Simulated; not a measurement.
# Ta3H8: properties of a relaxed candidate, part 4 of 4

Aim: for this structure of Ta3H8, compute bands, density of states and charges, tighten the relaxation, test it by its phonons and repeat the electronic structure at other levels of theory.

DFT PBE, scalar-relativistic, plane waves, PAW.

**6. The same geometry with r2SCAN**

File input.yaml:

```yaml
crystal:
  lattice:
    - [4.397528, 0.0, 0.0]
    - [0.0, 4.397528, 0.0]
    - [0.0, 0.0, 4.397528]
  atoms:
    - { symbol: Ta, position: [0.5, 0.0, 0.0] }
    - { symbol: Ta, position: [0.0, 0.5, 0.0] }
    - { symbol: Ta, position: [0.0, 0.0, 0.5] }
    - { symbol: H, position: [0.732821, 0.732821, 0.732821] }
    - { symbol: H, position: [0.267179, 0.267179, 0.732821] }
    - { symbol: H, position: [0.267179, 0.732821, 0.267179] }
    - { symbol: H, position: [0.732821, 0.267179, 0.267179] }
    - { symbol: H, position: [0.732821, 0.732821, 0.267179] }
    - { symbol: H, position: [0.267179, 0.267179, 0.267179] }
    - { symbol: H, position: [0.732821, 0.267179, 0.732821] }
    - { symbol: H, position: [0.267179, 0.732821, 0.732821] }
basis:
  ecutwfc: 500
kpoints:
  mp_grid: { grid: [8, 8, 8] }
  band_path:
    path:
      - [[0.0, 0.0, 0.0], [0.0, 0.5, 0.0], [0.5, 0.5, 0.0], [0.0, 0.0, 0.0], [0.5, 0.5, 0.5], [0.0, 0.5, 0.0]]
      - [[0.5, 0.5, 0.5], [0.5, 0.5, 0.0]]
    npoints: 10
hamiltonian:
  xc: r2scan
scf:
  occupations: { method: gaussian, width: 0.1 }
  n_extra_bands: 27
output:
  forces: true
  stress: true
  eigenvalues: true
  populations: true
  dos: { projected: true, de: 0.02, nscf_kmesh: { grid: [10, 10, 10] } }
  bader: false
```

Command:

```
> dft run input.yaml --threads 4 --pin off --max-ram 8192MiB --backend cpu --events-out ev --progress --plain --runs-dir out
```

The log of the run:

```text
Warning: RAYON_NUM_THREADS=4 ignored (pool sized by the plan → 4); use --threads N
scf.n_extra_bands = 27 over 24 filled bands (N_el = 47.0): the run solves 51 bands
Engine: dft, x86_64-unknown-linux-gnu
Pseudopotentials: kind: paw
Pseudopotential: Ta, paw, valence charge 13, recommended cutoff 500 eV (meta_gga), Ta.paw
Pseudopotential: H, paw, valence charge 1, recommended cutoff 500 eV (meta_gga), H.paw
Functional definition: r2SCAN
  parameter k0 = 0.174
  parameter k1 = 0.065
  parameter a1 = 4.9479
  exchange = r2scan_x(k0 = k0, k1 = k1, a1 = a1)
  correlation = r2scan_c
Crystal: 11 atoms, lattice volume = 85.041 Å³
Basis set: ecut = 500 eV, 2109 PW (Γ), exchange–correlation on 144×144×144 points (64 copies of the dense FFT grid, shifted against one another)
Bands: 51, of which v1, the nominal top of the filled ones, is band 24 counted from 1 (23 counted from 0)
Symmetry: 48 space group operations
Space group: Pm-3m (ITA 221), of the structure as read, at distance tolerance 4.4e-5 Å
k-points: 35 of 512
Non-local potential: Ta, projectors of the file, l = 0: 3, l = 1: 2, l = 2: 2, l = 3: 1
Non-local potential: H, projectors of the file, l = 0: 2, l = 1: 1
PAW form: soft (Blöchl's): semilocal exchange-correlation on the pseudo side does not see the compensation charge
PAW frozen core: Ta, regenerated for the run's functional (the file was generated under x = pbe(κ = 0.804, μ = 0.2195149727645171), c = pbe(β = 0.06672455060314922))
PAW one-centre angular grid: Ta, 590 points (default); XC on 160 Gauss nodes
PAW one-centre angular grid: H, 302 points (default); XC on 160 Gauss nodes
Initial density: superposition of atomic densities (neutral atoms: chi_scale 0, normalization atom), corrected by the library's trained network
Initial wavefunctions: pseudopotential atomic-orbital guess
Functional: x = r2scan, c = r2scan; τ floored in thin density (d = 2e-4 eV/Å³)
SCF iter   1: F=—  HF=-29961.920101 eV  |F-HF|=—  |Δ(HF+E_count)|=         —  Δρ=1.03e-2  dr2=4.24e-2  dr2_τ=9.78e-2  ethr=1.77e-3  ⟨swp⟩=5.4  Hψ=7994  notcnv=0  defer=336
preconditioner: auto → Kerker (q_TF=auto, 2.472 Å⁻¹)  [metal: Δε(μ)=0.016 eV  Ē_g=14.418 eV  σ=0.100 eV  W_gap=0.09  n_scr=18 (ndim 8)  ℏωp=19.3 eV  f_vac=0.004  D(μ)=4.23/eV (n_scr^D=32)]
SCF iter   2: F=—  HF=-29962.000938 eV  |F-HF|=—  |Δ(HF+E_count)|=   8.08e-2  Δρ=7.76e-3  dr2=2.50e-2  dr2_τ=1.01e-3  ethr=9.02e-5  ⟨swp⟩=2.0  Hψ=2729  notcnv=0  defer=701
SCF iter   3: F=—  HF=-29962.012212 eV  |F-HF|=—  |Δ(HF+E_count)|=   1.13e-2  Δρ=1.01e-3  dr2=8.64e-4  dr2_τ=3.53e-4  ethr=5.31e-5  ⟨swp⟩=2.1  Hψ=1530  notcnv=0  defer=701
SCF iter   4: F=—  HF=-29962.012561 eV  |F-HF|=—  |Δ(HF+E_count)|=   3.49e-4  Δρ=9.28e-4  dr2=3.52e-4  dr2_τ=1.49e-5  ethr=1.84e-6  ⟨swp⟩=2.4  Hψ=1822  notcnv=0  defer=701
SCF iter   5: F=—  HF=-29962.012633 eV  |F-HF|=—  |Δ(HF+E_count)|=   7.27e-5  Δρ=2.42e-4  dr2=3.40e-5  dr2_τ=3.51e-6  ethr=7.49e-7  ⟨swp⟩=2.0  Hψ=1508  notcnv=0  defer=701
SCF iter   6: F=—  HF=-29962.012645 eV  |F-HF|=—  |Δ(HF+E_count)|=   1.18e-5  Δρ=5.46e-5  dr2=2.13e-6  dr2_τ=6.28e-8  ethr=7.23e-8  ⟨swp⟩=2.0  Hψ=1484  notcnv=0  defer=701
SCF iter   7: F=—  HF=-29962.012646 eV  |F-HF|=—  |Δ(HF+E_count)|=   7.90e-7  Δρ=1.53e-5  dr2=1.18e-7  dr2_τ=3.34e-9  ethr=4.52e-9  ⟨swp⟩=2.0  Hψ=1494  notcnv=0  defer=701
SCF iter   8: F=-29962.012646 eV  HF=-29962.012646 eV  |F-HF|=2.20e-9  |Δ(HF+E_count)|=   1.50e-7  Δρ=1.37e-6  dr2=1.17e-9  dr2_τ=1.22e-10  ethr=2.13e-10  ⟨swp⟩=13.0  Hψ=10290  notcnv=0
SCF 1 converged in 8 iterations: F = -29962.012646 eV  dr2 = 1.17e-9
NSCF: frozen V_eff on 62 k-points
NSCF: frozen V_eff on 56 k-points
SCF converged after 8 iterations
Free energy (F): -29962.012646 eV
Harris-Foulkes:  -29962.012646 eV  (|F-HF|=2.20e-9)
Internal energy: -29961.994617 eV  (E = F + TS)
E sigma→0 (E₀):  -29962.003632 eV
Entropy (-TS):   -0.018029 eV (-1.639 meV/atom)
Fermi energy:    13.387156 eV
--- Per-component energies (eV) ---
  E_band       = -582.169742
  E_kinetic    = 1215.192909
  E_local      = -2498.443864  (includes V_loc(G=0)·N_el)
  E_nonlocal   = 54.744285
  E_hartree    = 873.615844
  E_xc         = -688.541370
  E_vxc        = -771.008551  (∫ρ·V_xc dr)
  E_paw        = -25273.721245  (= ΣΔE_a)
  E_vpaw       = -368.121062  (= ΣTr[D̂ρ^β])
  E_aug_tail   = -0.003195  (compensation charges beyond the density's cutoff)
  E_vtau       = 38.237734  (kinetic-family band-sum trace: ∫τ·v_τ [+ j·A + Jᵃ·Aᵃ] dr)
  E_ewald      = -3642.569141
  E_core_change = -2.268841  (= ΣΔE_core)
  E_smearing   = -0.018029  (= −TS)
  E_closure    = -0.000000  (closes the sum)
  Σ components = -29962.012646   (vs F -29962.012646, Δ=0.00e0)
--- Forces (eV/Å), atoms counted from 1 ---
  atom   1  Ta     0.00000000    -0.00000000     0.00000000
  atom   2  Ta     0.00000000     0.00000000     0.00000000
  atom   3  Ta     0.00000000     0.00000000     0.00000000
  atom   4  H      0.08809931     0.08809931     0.08809931
  atom   5  H     -0.08809931    -0.08809931     0.08809931
  atom   6  H     -0.08809931     0.08809931    -0.08809931
  atom   7  H      0.08809931    -0.08809931    -0.08809931
  atom   8  H      0.08809931     0.08809931    -0.08809931
  atom   9  H     -0.08809931    -0.08809931    -0.08809931
  atom  10  H      0.08809931    -0.08809931     0.08809931
  atom  11  H     -0.08809931     0.08809931     0.08809931
  max |Σ_I F_I| component: 5.55e-17 eV/Å
--- Stress (GPa, compression-positive) ---
       -2.717747       0.000000       0.000000
        0.000000      -2.717747       0.000000
        0.000000       0.000000      -2.717747
  P = ⅓ Tr σ = -2.7177 GPa (-27.177 kbar)
--- Band table (eV; the first three rows and the last of 35) ---
  k-point 0: bands = ["-57.3683", "-57.3084", "-57.3084", "-23.5439", "-23.5439", "-23.5439", "-23.1392", "-23.1392", "-23.1392", "-22.9968", "-22.9968", "-22.9968", "1.0906", "6.0339", "6.0339", "6.0339", "7.8363", "7.8363", "7.8363", "8.0567", "9.5228", "9.5228", "13.3185", "13.4176", "13.4176", "13.4176", "16.0374", "16.0374", "17.2666", "17.5778", "17.5778", "17.5778", "20.7175", "21.0499", "21.0499", "21.0499", "21.4528", "21.4528", "22.1619", "22.1619", "22.1619", "23.7296", "23.7296", "23.7296", "27.9520", "29.3576", "29.3576", "29.3576", "29.9064", "29.9064", "30.3133"]
  k-point 1: bands = ["-57.3662", "-57.3104", "-57.3084", "-23.5320", "-23.5320", "-23.5253", "-23.1441", "-23.1441", "-23.1403", "-23.0198", "-23.0046", "-23.0046", "1.2509", "6.0549", "6.0549", "6.1376", "7.0794", "7.8010", "7.8010", "8.3369", "9.7019", "10.0029", "11.8194", "13.5076", "13.5076", "15.0601", "15.7037", "16.0238", "16.8953", "17.2947", "17.2947", "17.5792", "19.5985", "21.0776", "21.1704", "21.1704", "21.2780", "22.0039", "22.0039", "22.3886", "22.8140", "23.5199", "24.3948", "24.3948", "26.8623", "29.4777", "29.4777", "29.5012", "30.4016", "30.5685", "31.0577"]
  k-point 2: bands = ["-57.3606", "-57.3160", "-57.3083", "-23.4998", "-23.4998", "-23.4712", "-23.1605", "-23.1605", "-23.1430", "-23.0843", "-23.0224", "-23.0224", "1.7195", "5.9054", "6.1061", "6.1061", "6.4373", "7.7203", "7.7203", "8.7367", "10.2167", "10.4663", "10.7945", "13.7057", "13.7057", "14.8041", "15.6337", "16.2731", "16.8347", "16.8432", "16.8432", "17.5827", "18.4963", "20.4710", "20.4710", "20.6986", "22.1798", "22.4955", "22.8821", "22.9867", "22.9867", "24.0623", "25.6176", "25.6176", "25.9526", "28.9357", "29.6801", "29.6801", "31.2604", "32.1594", "32.2417"]
  k-point 34: bands = ["-57.3281", "-57.3281", "-57.3281", "-23.7483", "-23.4393", "-23.4393", "-23.4393", "-23.0597", "-23.0597", "-22.9685", "-22.9685", "-22.9685", "4.1971", "4.6319", "4.6319", "4.6319", "7.7474", "7.7474", "7.7474", "8.4219", "12.0244", "12.0244", "12.0244", "13.4995", "13.4995", "13.4995", "14.7085", "14.7085", "17.1550", "17.1550", "17.1550", "18.5494", "19.4258", "19.4258", "19.4258", "19.7324", "20.5273", "20.5273", "20.5273", "25.7269", "25.7269", "25.7269", "26.6578", "26.6578", "26.6578", "27.4101", "27.4101", "28.3760", "29.6267", "29.6267", "29.6267"]
--- Löwdin populations: 11 sites ---
  site symbol       q [e]
     0     Ta     12.5214
     1     Ta     12.5214
     2     Ta     12.5214
     3      H      1.1509
     4      H      1.1509
     5      H      1.1509
     6      H      1.1509
     7      H      1.1509
     8      H      1.1509
     9      H      1.1509
    10      H      1.1509
  spilling = 0.004865 (of n_electrons = 47.000000)
```

Wall time 9.9 s (4 threads of Intel Xeon Platinum 8375C at 2.90GHz (Ice Lake), shared host); peak memory 0.73 GiB.

Site by site:

```csv
atom,Löwdin electrons
Ta1,12.52
Ta2,12.52
Ta3,12.52
H4,1.15
H5,1.15
H6,1.15
H7,1.15
H8,1.15
H9,1.15
H10,1.15
H11,1.15
```

The Löwdin counts miss 0.23 of the 47 electrons, which the atomic orbitals do not span, so they are no charges.

bands.tsv at the labelled points (eV, zero at the Fermi level; the bands nearest the Fermi level):

| point | band 20 | band 21 | band 22 | band 23 | band 24 | band 25 | band 26 | band 27 |
| --- | --- | --- | --- | --- | --- | --- | --- | --- |
| Γ | -5.33 | -3.86 | -3.86 | -0.07 | 0.03 | 0.03 | 0.03 | 2.65 |
| X | -4.50 | -3.95 | -1.93 | -1.42 | -0.32 | 0.41 | 0.52 | 0.52 |
| M | -5.28 | -2.17 | -2.17 | -1.29 | 0.24 | 0.31 | 0.31 | 1.06 |
| Γ | -5.33 | -3.86 | -3.86 | -0.07 | 0.03 | 0.03 | 0.03 | 2.65 |
| R | -4.96 | -1.36 | -1.36 | -1.36 | 0.11 | 0.11 | 0.11 | 1.32 |
| X | -4.50 | -3.95 | -1.93 | -1.42 | -0.32 | 0.41 | 0.52 | 0.52 |
| R | -4.96 | -1.36 | -1.36 | -1.36 | 0.11 | 0.11 | 0.11 | 1.32 |
| M | -5.28 | -2.17 | -2.17 | -1.29 | 0.24 | 0.31 | 0.31 | 1.06 |

States per cell in windows of 1 eV, from dos.tsv and pdos.tsv (zero at the Fermi level):

```
from  to  total  Ta 5d  H 1s
  -8  -7   3.29   1.42  1.59
  -7  -6   3.60   1.56  1.85
  -6  -5   3.22   1.05  2.00
  -5  -4   1.40   0.82  0.55
  -4  -3   1.17   0.93  0.20
  -3  -2   2.32   2.08  0.16
  -2  -1   2.39   2.20  0.13
  -1   0   1.12   1.06  0.03
   0   1   4.63   4.33  0.14
   1   2   3.88   3.53  0.14
   2   3   1.78   1.56  0.15
   3   4   2.79   2.18  0.40
   4   5   3.54   2.04  0.74
   5   6   2.85   1.13  0.73
```

A further 28 or so states lie below the table's range.

**7. The same system, input altered**

Changes to input.yaml since step 6:

```diff
@@ -18,10 +18,5 @@
 basis:
-  ecutwfc: 500
+  ecutwfc: "50 eV"
 kpoints:
   mp_grid: { grid: [8, 8, 8] }
-  band_path:
-    path:
-      - [[0.0, 0.0, 0.0], [0.0, 0.5, 0.0], [0.5, 0.5, 0.0], [0.0, 0.0, 0.0], [0.5, 0.5, 0.5], [0.0, 0.5, 0.0]]
-      - [[0.5, 0.5, 0.5], [0.5, 0.5, 0.0]]
-    npoints: 10
 hamiltonian:
@@ -30,9 +25,6 @@
   occupations: { method: gaussian, width: 0.1 }
-  n_extra_bands: 27
+  max_iter: 100
 output:
   forces: true
+  eigenvalues: true
   stress: true
-  eigenvalues: true
-  populations: true
-  dos: { projected: true, de: 0.02, nscf_kmesh: { grid: [10, 10, 10] } }
-  bader: false
```

Command:

```
> dft run input.yaml --threads 4 --pin off --max-ram 8192MiB --backend cpu --events-out ev --progress --plain --runs-dir out
```

The log of the run (excerpt; [...] marks lines left out):

```text
Warning: basis.ecutwfc = 50 eV is below the records' recommended 500 eV, and the density's cutoff is lower with it unless basis.ecutrho_ratio is high enough to keep the records' density cutoff: compare with a run at a higher cutoff
Warning: RAYON_NUM_THREADS=4 ignored (pool sized by the plan → 4); use --threads N
[...]
[... 4 set-up lines as earlier in the session ...]
[...]
  atom   3  Ta     0.00000000     0.00000000     0.00000000
  atom   4  H      0.77554851     0.77554851     0.77554851
  atom   5  H     -0.77554851    -0.77554851     0.77554851
  atom   6  H     -0.77554851     0.77554851    -0.77554851
  atom   7  H      0.77554851    -0.77554851    -0.77554851
  atom   8  H      0.77554851     0.77554851    -0.77554851
[...]
--- Stress (GPa, compression-positive) ---
     -181.823784       0.000000       0.000000
        0.000000    -181.823784       0.000000
       -0.000000      -0.000000    -181.823784
  P = ⅓ Tr σ = -181.8238 GPa (-1818.238 kbar)
--- Band table (eV; the first three rows and the last of 35) ---
[...]
```

Wall time 0.54 s (4 threads of Intel Xeon Platinum 8375C at 2.90GHz (Ice Lake), shared host); peak memory 0.33 GiB.

**8. Checking the result**

The run converged and reported no error, with warnings (cutoff below recommended). It gives a pressure of -182 GPa, far from the sound run.

In the input, basis.ecutwfc is 50 eV. With so few plane waves the basis is incomplete by a wide margin. The potentials' recommended cutoff is 500 eV.

The way back: set basis.ecutwfc to 500.

```csv
run,ending,energy change,pressure (GPa),gap (eV),force (eV/Å),cycles,time
step 6,converged,0,-2.7,0.00,0.15,8,9.9 s
altered,converged,+57.59 eV/atom,-181.8,0.00,1.34,9,0.54 s
```

Changing the cutoff moves the energy by +57.59 eV/atom, and the pressure goes from -2.7 to -181.8 GPa and the largest force goes from 0.15 to 1.34 eV/Å. The lower cutoff gives the higher energy: the smaller basis describes the state less well. The log warns that the cutoff is under what these potentials recommend, so the shift is basis error.

**9. The levels side by side**

```csv
level,gap (eV),pressure (GPa),CPU time,against the first
PBE,0.00,0.0,20 s,× 1
r2SCAN,0.00,-2.7,37 s,× 1.8
```

All at the geometry relaxed with the first.

**10. Outcome**

The summary covers parts 1 to 4.

```
                          quantity                   value
                               gap            none (metal)
         states at the Fermi level    2.57 per eV per cell
   highest frequency on the q mesh               1447 cm⁻¹
                 zero-point energy          167.8 meV/atom
                S and C_V at 300 K  1.49 and 1.05 k_B/atom
                      gap (r2SCAN)            none (metal)
states at the Fermi level (r2SCAN)    2.49 per eV per cell
```

**Reading.** It comes out metallic. Of the projected weight within 0.25 eV of the Fermi level, the largest part is Ta 5d (96 %). On the 2×2×2 q mesh all modes are real. The q mesh is coarse, so values between its points are rough. At 300 K the heat capacity has reached 35 % of the Dulong–Petit value: stiff, high modes are still partly frozen out. All levels find a metal. At this fixed cell r2SCAN gives -2.7 GPa, so it would relax to a smaller volume. These runs have no spin-orbit coupling; with Ta it would split and shift bands. In a metal such response values depend on mesh and smearing, which were not converged here.
